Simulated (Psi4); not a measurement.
# InH3 (SMILES [InH3]): MP3/def2-TZVP (core potential)

What is the energy change on altering one bond length of InH3 at MP3/def2-TZVP (core potential)? 

Program for the calculation: Psi4 1.11.

2 further runs of the same task are left out: 2 set aside as unsound or not needed.

## 1. Starting point

InH3 has 4 atoms, charge 0, and is taken as a singlet. SMILES: `[InH3]`. The coordinates come from a PBE0-D4/def2-TZVP relaxation.

Bond lengths: In1–H2 1.724 Å, In1–H3 1.724 Å, In1–H4 1.724 Å. Angles: H2–In1–H3 120.0°, H2–In1–H4 120.0°, H3–In1–H4 120.0°.

## 2. The energy at MP3/def2-TZVP (core potential)

File run_ase.py:

```python
import numpy as np
from ase.calculators.psi4 import Psi4
from ase import Atoms

atoms = Atoms(['In', 'H', 'H', 'H'], positions=[
    [0.013900, -0.015100, -0.005100],
    [0.415500, 1.516000, 0.678200],
    [-1.095600, -0.107300, -1.321400],
    [0.721800, -1.454000, 0.628000],
])
calc = Psi4(atoms=atoms, method='mp3', basis='def2-TZVP', memory='1600MB', num_threads=1, charge=0, multiplicity=1, label='psi4-calc')
calc.psi4.set_options({'puream': True, 'e_convergence': 1e-09, 'd_convergence': 1e-08, 'scf_type': 'pk', 'num_frozen_docc': 4, 'mp_type': 'conv'})
atoms.calc = calc

print(f'energy: {atoms.get_potential_energy():.6f} eV')
```

Run with:

```console
$ python run_ase.py
```

psi4-calc.dat:

```text
[...]
    !!!  WARNING: ECP capability is in beta. Please check occupations closely.  !!!
[...]
  Running in c1 symmetry.
[...]
  Nuclear repulsion =   19.868853091102615
[...]
  Multiplicity = 1
[...]
  Nalpha       = 12
  Nbeta        = 12
[...]
    Number of basis functions: 68
[...]
   @RHF iter   1:  -190.88201545067045   -1.16541e+00   4.34408e-03 DIIS/ADIIS
[...]
   @RHF iter   9:  -190.91353876651752   -2.91607e-11   8.08162e-09 DIIS
[...]
    Orbital Energies [Eh]
    ---------------------
    Doubly Occupied:
       1A     -5.382243     2A     -3.644135     3A     -3.633663
       4A     -3.633662     5A     -1.032201     6A     -1.023968
       7A     -1.023967     8A     -1.019535     9A     -1.019533
      10A     -0.560941    11A     -0.406046    12A     -0.406040
[...]
  @RHF Final Energy:  -190.91353876651752
   => Energetics <=
    Nuclear Repulsion Energy =             19.8688530911026149
    One-Electron Energy =                -375.9929156225443307
    Two-Electron Energy =                 165.2105237649242042
    Total Energy =                       -190.9135387665175188
[...]
 Multipole Moments:
 ------------------------------------------------------------------------------------
     Multipole            Electronic (a.u.)      Nuclear  (a.u.)        Total (a.u.)
 ------------------------------------------------------------------------------------
 L = 1.  Multiply by 2.5417464519 to convert [e a0] to [Debye]
 Dipole X            :         -0.0000195            0.0000000           -0.0000195
 Dipole Y            :         -0.0000080           -0.0000000           -0.0000080
 Dipole Z            :         -0.0002345            0.0001502           -0.0000843
 Magnitude           :                                                    0.0000869
[...]
	SCS-MP2 Total Energy (a.u.)        :  -191.18834933028174
	SOS-MP2 Total Energy (a.u.)        :  -191.17935262864003
[...]
	SOS-PI-MP2 Total Energy (a.u.)     :  -191.19979984880331
[...]
	MP2 Total Energy (a.u.)            :  -191.20634273356507
[...]
	SCS-MP3 Total Energy (a.u.)        :  -191.18975528560213
[...]
	MP3 Total Energy (a.u.)            :  -191.21196655484658
[...]
```

On the terminal:

```text
energy: -5203.142634 eV
```

Wall time 7.5 s (1 thread of AMD EPYC 7R43 (Zen 3), shared host); peak memory 0.36 GiB.

## 3. The distorted shape, same level

File calc.py:

```python
import psi4

psi4.set_memory('1600 MB')
psi4.set_num_threads(1)
psi4.core.set_output_file('run.log', False)

molecule = psi4.geometry("""
0 1
In
H 1 1.724079
H 1 1.723989 2 120.00054
H 1 3.103299 3 119.99935 2 179.99752
symmetry c1
no_reorient
no_com
""")

options = {'basis': 'def2-TZVP', 'puream': True, 'e_convergence': 1e-09, 'd_convergence': 1e-08, 'scf_type': 'pk', 'num_frozen_docc': 4, 'mp_type': 'conv'}
psi4.set_options(options)

e, wfn = psi4.energy("mp3", return_wfn=True)
print(f'mp3 energy: {e:.10f} Eh')
```

Run with:

```console
$ python calc.py
```

run.log:

```text
[...]
    !!!  WARNING: ECP capability is in beta. Please check occupations closely.  !!!
[...]
  Running in c1 symmetry.
[...]
  Nuclear repulsion =   16.899467642135008
[...]
  Multiplicity = 1
[...]
  Nalpha       = 12
  Nbeta        = 12
[...]
    Number of basis functions: 68
[...]
   @RHF iter   1:  -190.77138749099845   -1.20102e+00   4.08404e-03 ADIIS/DIIS
[...]
   @RHF iter   9:  -190.79778619106838   -3.06954e-11   8.55123e-09 DIIS
[...]
    Orbital Energies [Eh]
    ---------------------
    Doubly Occupied:
       1A     -5.436686     2A     -3.697717     3A     -3.690484
       4A     -3.687293     5A     -1.083714     6A     -1.079756
       7A     -1.075521     8A     -1.075515     9A     -1.069588
      10A     -0.570178    11A     -0.442297    12A     -0.295738
[...]
  @RHF Final Energy:  -190.79778619106838
   => Energetics <=
    Nuclear Repulsion Energy =             16.8994676421350078
    One-Electron Energy =                -368.9855355175035925
    Two-Electron Energy =                 161.2882816843002161
    Total Energy =                       -190.7977861910683828
[...]
 Multipole Moments:
 ------------------------------------------------------------------------------------
     Multipole            Electronic (a.u.)      Nuclear  (a.u.)        Total (a.u.)
 ------------------------------------------------------------------------------------
 L = 1.  Multiply by 2.5417464519 to convert [e a0] to [Debye]
 Dipole X            :          0.0002630           -0.0001747            0.0000883
 Dipole Y            :          3.1881585           -1.7943269            1.3938315
 Dipole Z            :          1.8405073           -1.0358444            0.8046630
 Magnitude           :                                                    1.6094250
[...]
	SCS-MP2 Total Energy (a.u.)        :  -191.07561711016734
	SOS-MP2 Total Energy (a.u.)        :  -191.06824021814006
[...]
	SOS-PI-MP2 Total Energy (a.u.)     :  -191.08904437406866
[...]
	MP2 Total Energy (a.u.)            :  -191.09037089422185
[...]
	SCS-MP3 Total Energy (a.u.)        :  -191.07847745419397
[...]
	MP3 Total Energy (a.u.)            :  -191.10181227032840
[...]
```

On the terminal:

```text
mp3 energy: -191.1018122703 Eh
```

It took 7.2 s on 1 thread of AMD EPYC 7R43 (Zen 3), shared host; peak memory 0.35 GiB.

## 4. What came out

Level: MP3/def2-TZVP (core potential), 4 core orbitals frozen.

| quantity | value |
| --- | --- |
| first shape: total energy | -191.21197 Eh |
| first shape: HOMO energy (Hartree–Fock orbitals) | -11.05 eV |
| first shape: LUMO energy (Hartree–Fock orbitals) | 0.44 eV |
| first shape: HOMO–LUMO gap (Hartree–Fock orbitals) | 11.49 eV |
| first shape: correlation energy (4 core orbitals frozen) | -298.4 mEh |
| distorted shape: total energy | -191.10181 Eh |
| distorted shape: HOMO energy (Hartree–Fock orbitals) | -8.05 eV |
| distorted shape: LUMO energy (Hartree–Fock orbitals) | -0.09 eV |
| distorted shape: HOMO–LUMO gap (Hartree–Fock orbitals) | 7.95 eV |
| distorted shape: correlation energy (4 core orbitals frozen) | -304.0 mEh |
| energy change with the In1–H4 bond stretched from 1.724 to 3.103 Å | 2.997 eV |

One bond (distorted shape) is far stretched, which a spin-restricted single reference describes badly; perturbation theory on it can break down and give far too much correlation. With the In1–H4 bond stretched from 1.724 to 3.103 Å the energy rises by 3.00 eV (69 kcal/mol). The first shape isn't relaxed at this level, so the change isn't measured from a minimum. A restricted reference can't describe the breaking bond well at this length.
